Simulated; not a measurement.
# BeTe: one candidate of a structure search, part 2 of 2

The task: take a trial cell of BeTe to zero force and stress.

DFT PBE, scalar-relativistic, plane waves, PAW. The steps go on from the part before.

**5. Changing settings: accuracy medium, ecutwfc left out**

File input.yaml:

```yaml
crystal:
  lattice:
    - [4.0396436013, 0.0, 0.0]
    - [0.0, 4.773484209, 0.0]
    - [0.0, 0.0, 23.8]
  atoms:
    - { symbol: Be, position: [0.5, 0.4735553731, 0.2941176471] }
    - { symbol: Te, position: [0.0, 0.2766446269, 0.2941176471] }
  periodic: [true, true, false]
kpoints:
  mp_grid: { grid: [8, 6, 1] }
hamiltonian:
  xc: pbe
scf:
  occupations: { method: gaussian, width: 0.02 }
output:
  forces: true
  eigenvalues: true
  stress: true
accuracy: medium
```

Run with:

```sh
$ dft run input.yaml --threads 1 --pin off --max-ram 2048MiB --backend cpu --events-out ev --progress --plain --runs-dir out
```

The program printed, shortened:

```text
Warning: RAYON_NUM_THREADS=1 ignored (pool sized by the plan → 1); use --threads N
[...]
Pseudopotentials: kind: paw
Pseudopotential: Be, paw, valence charge 2, recommended cutoff 420 eV (normal), Be.paw
Pseudopotential: Te, paw, valence charge 16, recommended cutoff 420 eV (normal), Te.paw
Functional definition: PBE
[...]
Crystal: 2 atoms, lattice volume = 458.940 Å³
Basis set: ecut = 420 eV, 8993 PW (Γ), exchange–correlation on 60×64×320 points (8 copies of the dense FFT grid, shifted against one another)
Bands: 13, of which v1, the nominal top of the filled ones, is band 9 counted from 1 (8 counted from 0)
Symmetry: 4 space group operations
Space group: Pmm2 (ITA 25), of the structure as read, at distance tolerance 7.7e-5 Å
k-points: 20 of 48 (time reversal used)
[...]
SCF iter   1: F=—  HF=-7071.806277 eV  |F-HF|=—  |Δ(HF+E_count)|=         —  Δρ=1.21e-3  dr2=1.60e-2  ethr=1.77e-3  ⟨swp⟩=12.8  Hψ=2579  notcnv=0
[...]
SCF iter   6: F=-7071.804720 eV  HF=-7071.804720 eV  |F-HF|=1.23e-8  |Δ(HF+E_count)|=   5.72e-7  Δρ=2.58e-6  dr2=3.25e-8  ethr=5.56e-10  ⟨swp⟩=11.7  Hψ=1599  notcnv=0
[...]
SCF converged after 6 iterations
Free energy (F): -7071.804720 eV
[...]
E sigma→0 (E₀):  -7071.804720 eV
Fermi energy:    -4.882515 eV
[...]
--- Forces (eV/Å), atoms counted from 1 ---
  atom   1  Be     0.00000000    -0.00343895     0.00000000
  atom   2  Te     0.00000000     0.00335308     0.00000000
[...]
--- 2D stress c σ (N/m, compression-positive) ---
        0.003887       0.000000       0.000000
        0.000000      -0.009925       0.000000
        0.000000       0.000000       0.000000
  P = ½ c Tr σ = -0.0030 N/m
--- Band table (eV; the first three rows and the last of 20) ---
  k-point 0: bands = ["-41.0740", "-41.0572", "-40.9821", "-40.9406", "-40.9367", "-15.9164", "-7.4859", "-6.9139", "-6.6375", "-3.3469", "-2.0336", "-0.6550", "-0.3515"]
[...]
```

It took 19 s on 1 thread of Arm Neoverse N1, shared host; peak memory 0.5 GiB.

```tsv
run	ending	energy change	gap (eV)	force (eV/Å)	cycles	time
step 4	converged	0	1.35	0.00	-	5 min
variant	converged	0.0 meV/atom	1.35	0.00	6	19 s
```

The changed input (accuracy level) leaves the energy the same to the digits printed.

**6. Relaxation repeated from the relaxed cell**

File input.yaml:

```yaml
crystal:
  lattice:
    - [4.0396436013, 0.0, 0.0]
    - [0.0, 4.773484209, 0.0]
    - [0.0, 0.0, 23.8]
  atoms:
    - { symbol: Be, position: [0.5, 0.4735553731, 0.2941176471] }
    - { symbol: Te, position: [0.0, 0.2766446269, 0.2941176471] }
  periodic: [true, true, false]
basis:
  ecutwfc: 420
kpoints:
  mp_grid: { grid: [8, 6, 1] }
hamiltonian:
  xc: pbe
scf:
  occupations: { method: gaussian, width: 0.02 }
output:
  forces: true
  stress: true
  eigenvalues: true
  write_density: true
  write_potential: true
  elf: true
  volumetric_format: npy
relax:
  adjacent_minimum: "off"
  f_tol: 0.01
  max_steps: 80
  cell: { stress_2d_tol: 0.02 }
```

Run with:

```sh
$ dft run input.yaml --threads 1 --pin off --max-ram 2048MiB --backend cpu --events-out ev --progress --plain --runs-dir out
```

The program printed, shortened:

```text
Warning: RAYON_NUM_THREADS=1 ignored (pool sized by the plan → 1); use --threads N
[...]
Pseudopotentials: kind: paw
Pseudopotential: Be, paw, valence charge 2, recommended cutoff 420 eV (normal), Be.paw
Pseudopotential: Te, paw, valence charge 16, recommended cutoff 420 eV (normal), Te.paw
Functional definition: PBE
[...]
Crystal: 2 atoms, lattice volume = 458.940 Å³
Basis set: ecut = 420 eV, 8993 PW (Γ), exchange–correlation on 60×64×320 points (8 copies of the dense FFT grid, shifted against one another)
Bands: 13, of which v1, the nominal top of the filled ones, is band 9 counted from 1 (8 counted from 0)
Symmetry: 4 space group operations
Space group: Pmm2 (ITA 25), of the structure as read, at distance tolerance 7.7e-5 Å
k-points: 20 of 48 (time reversal used)
[...]
SCF iter   1: F=—  HF=-7071.806277 eV  |F-HF|=—  |Δ(HF+E_count)|=         —  Δρ=1.21e-3  dr2=1.60e-2  ethr=1.77e-3  ⟨swp⟩=12.8  Hψ=2579  notcnv=0
[...]
WARN: The output density's exchange-correlation potential varies sharply where the density is thin. Do not read a vacuum level from v_tot or v_xc, or from such a field of the output density. On a cell that repeats whose density bears no net charge and no dipole along the vacuum's axis use [...]
SCF converged after 7 iterations
Free energy (F): -7071.804720 eV
[...]
E sigma→0 (E₀):  -7071.804720 eV
Fermi energy:    -4.882503 eV
[...]
--- Forces (eV/Å), atoms counted from 1 ---
  atom   1  Be     0.00000000    -0.00332893     0.00000000
  atom   2  Te     0.00000000     0.00333192     0.00000000
[...]
--- 2D stress c σ (N/m, compression-positive) ---
        0.004005       0.000000       0.000000
        0.000000      -0.009873       0.000000
        0.000000       0.000000       0.000000
  P = ½ c Tr σ = -0.0029 N/m
--- Band table (eV; the first three rows and the last of 20) ---
  k-point 0: bands = ["-41.0741", "-41.0573", "-40.9823", "-40.9408", "-40.9369", "-15.9164", "-7.4859", "-6.9139", "-6.6375", "-3.3468", "-2.0336", "-0.6547", "-0.3511"]
[...]
--- Relaxed structure (1 steps of the walk, 1 accepted, 1 SCFs on fresh bases) ---
  F+E_penalty+E_count = -7071.80471953 eV   max|allowed force component| = 3.330e-3 eV/Å   (the final SCF, on the basis selected at the relaxed cell)
  cell:  # Å, volume = 458.9396 Å³
    - [4.0396436013, 0.0, 0.0]
    - [0.0, 4.773484209, 0.0]
    - [0.0, 0.0, 23.8]
  atoms:
    - { symbol: Be, position: [0.5, 0.4735553731, 0.29411764710000005] }
    - { symbol: Te, position: [0.0, 0.2766446269, 0.29411764710000005] }
```

Wall time 56 s (1 thread of Arm Neoverse N1, shared host); peak memory 0.54 GiB.

Relaxation path:

```tsv
step	energy from step 1 (eV/cell)	largest force component (eV/Å)	area (Å²)
1	0.0000	0.0034	19.283
2	0.0000	0.0033	19.283
```

Step 1 is the start. The plane-wave basis is chosen anew at step 2, where the geometry repeats and the energy can jump.

```tsv
	before	after
a (Å)	4.040	4.040
b (Å)	4.773	4.773
γ (°)	90.0	90.0
area (Å²/atom)	9.64	9.64
thickness between outermost nuclei (Å)	0.00	0.00
shortest distance (Å)	2.228	2.228
layer group	pm2m (No. 27)	pm2m (No. 27)
```

Density in a lattice plane of the grid's cell (edges 4.04 and 4.77 Å, at 0.294 of the third edge), which holds Be and Te.

Ten even steps from '0' (0.01 e/Å³) to '9' (16.47 e/Å³):
```
00000000000000000000
00000000000000000000
00000000000000000000
00000000000000000000
00000000000000000000
00000000000000000000
00000000000000000000
00000000000000000000
00000000000000000000
00000000000000000000
00000000000000000000
22100000000000000012
65310000000000000135
98520000000000000258
98520000000000000258
65310000000000000135
22100000000000000012
00000000000000000000
00000000000000000000
00000000000000000000
```
Columns run along the first of these edges and rows up along the second, over one cell in 20 and 20 even steps from the bottom left corner. Atoms in the plane (fractional): Be at (0.50, 0.47), Te at (0.00, 0.28).

ELF in the same plane.

Ten even steps from '0' (0.00) to '9' (0.89):
```
88776421000001246778
55432100000000012345
11100000000000000011
00000000000000000000
00001111111111111000
22234454321234544322
44567776411146777654
56678997300037998766
66789998300038999876
45679998300038999765
44568998400048998654
22356899510159986532
00135788621268875310
20025678632368765200
00024677532357764200
00145666421246665410
23456665311135666543
55667764210124677665
77788763100013678877
88887642100012467888
```
Columns run along the first of these edges and rows up along the second, over one cell in 20 and 20 even steps from the bottom left corner. Atoms in the plane (fractional): Be at (0.50, 0.47), Te at (0.00, 0.28).

Both are smooth fields of the valence electrons: close to the nuclei they are not physical.

The highest ELF values outside the cores: 0.90 beside Be, off the lines to its neighbours, 0.9 Å from Be; 0.83 beside Te, off the lines to its neighbours, 1.5 Å from Te.

**7. Changed: ecutwfc 18.4 Ry, accuracy high**

input.yaml, as its differences from that of step 6:

```diff
@@ -10,3 +10,3 @@
 basis:
-  ecutwfc: 420
+  ecutwfc: "18.4 Ry"
 kpoints:
@@ -19,12 +19,4 @@
   forces: true
+  eigenvalues: true
   stress: true
-  eigenvalues: true
-  write_density: true
-  write_potential: true
-  elf: true
-  volumetric_format: npy
-relax:
-  adjacent_minimum: "off"
-  f_tol: 0.01
-  max_steps: 80
-  cell: { stress_2d_tol: 0.02 }
+accuracy: high
```

Run with:

```sh
$ dft run input.yaml --threads 1 --pin off --max-ram 2048MiB --backend cpu --events-out ev --progress --plain --runs-dir out
```

The program printed, shortened:

```text
Warning: basis.ecutwfc = 250.34475346308957 eV is below the records' recommended 420 eV, and the density's cutoff is lower with it unless basis.ecutrho_ratio is high enough to keep the records' density cutoff: compare with a run at a higher cutoff
Warning: RAYON_NUM_THREADS=1 ignored (pool sized by the plan → 1); use --threads N
[...]
Pseudopotentials: kind: paw
Pseudopotential: Be, paw, valence charge 2, recommended cutoff 420 eV (normal), Be.paw
Pseudopotential: Te, paw, valence charge 16, recommended cutoff 420 eV (normal), Te.paw
Functional definition: PBE
[...]
Crystal: 2 atoms, lattice volume = 458.940 Å³
Basis set: ecut = 250.34475346308957 eV, 4103 PW (Γ), exchange–correlation on 50×60×288 points (8 copies of the dense FFT grid, shifted against one another)
Bands: 13, of which v1, the nominal top of the filled ones, is band 9 counted from 1 (8 counted from 0)
Symmetry: 4 space group operations
Space group: Pmm2 (ITA 25), of the structure as read, at distance tolerance 7.7e-5 Å
k-points: 20 of 48 (time reversal used)
[...]
SCF iter   1: F=—  HF=-7070.968379 eV  |F-HF|=—  |Δ(HF+E_count)|=         —  Δρ=3.20e-3  dr2=3.34e-2  ethr=1.77e-3  ⟨swp⟩=11.7  Hψ=2401  notcnv=0
[...]
SCF iter   9: F=-7070.942042 eV  HF=-7070.942042 eV  |F-HF|=9.09e-13  |Δ(HF+E_count)|=  2.05e-10  Δρ=2.06e-8  dr2=3.24e-12  ethr=1.00e-12  ⟨swp⟩=8.0  Hψ=1258  notcnv=0
[...]
SCF converged after 9 iterations
Free energy (F): -7070.942042 eV
[...]
E sigma→0 (E₀):  -7070.942042 eV
Fermi energy:    -4.890143 eV
[...]
--- Forces (eV/Å), atoms counted from 1 ---
  atom   1  Be     0.00000000    -0.00939395     0.00000000
  atom   2  Te     0.00000000     0.00939430     0.00000000
[...]
--- 2D stress c σ (N/m, compression-positive) ---
       -0.025282       0.000000       0.000000
        0.000000      -0.007551       0.000000
        0.000000       0.000000       0.000000
  P = ½ c Tr σ = -0.0164 N/m
--- Band table (eV; the first three rows and the last of 20) ---
  k-point 0: bands = ["-41.4505", "-41.4226", "-41.3681", "-41.3258", "-41.3143", "-15.9669", "-7.4970", "-6.9227", "-6.6480", "-3.3636", "-2.0417", "-0.6797", "-0.3873"]
[...]
```

It took 12 s on 1 thread of Arm Neoverse N1, shared host; peak memory 0.39 GiB.

```tsv
run	ending	energy change	gap (eV)	force (eV/Å)	cycles	time
step 6	converged	0	1.35	0.00	-	56 s
variant	converged	+431.3 meV/atom	1.36	0.01	9	12 s
```

Changing the cutoff and accuracy level moves the energy by +431.3 meV/atom. The log warns that the cutoff is under what these potentials recommend, so the shift holds truncation error. These settings are too coarse to quote as the system's properties.

**8. Outcome**

This closing draws on all 2 parts. Changes of volume or cell count from the first structure of part 1.

```
                              quantity                                value
symmetry at the end (tolerance 0.02 Å)            layer group pm2m (No. 27)
                          relaxed cell  a = 4.040 Å, b = 4.773 Å, γ = 90.0°
                                  area                         9.64 Å²/atom
    thickness between outermost nuclei                               0.00 Å
              energy over the elements                        +0.46 eV/atom
                       gap on the mesh                              1.35 eV
```

The layer group pm2m (No. 27) is kept, and the area per atom shrinks by 11.1 % from the first guess. With a positive formation energy it can't be a ground state. No finished test with a distortion of lower symmetry is shown, so the end may be a saddle point. These runs have no spin-orbit coupling; with Te it would split and shift bands.
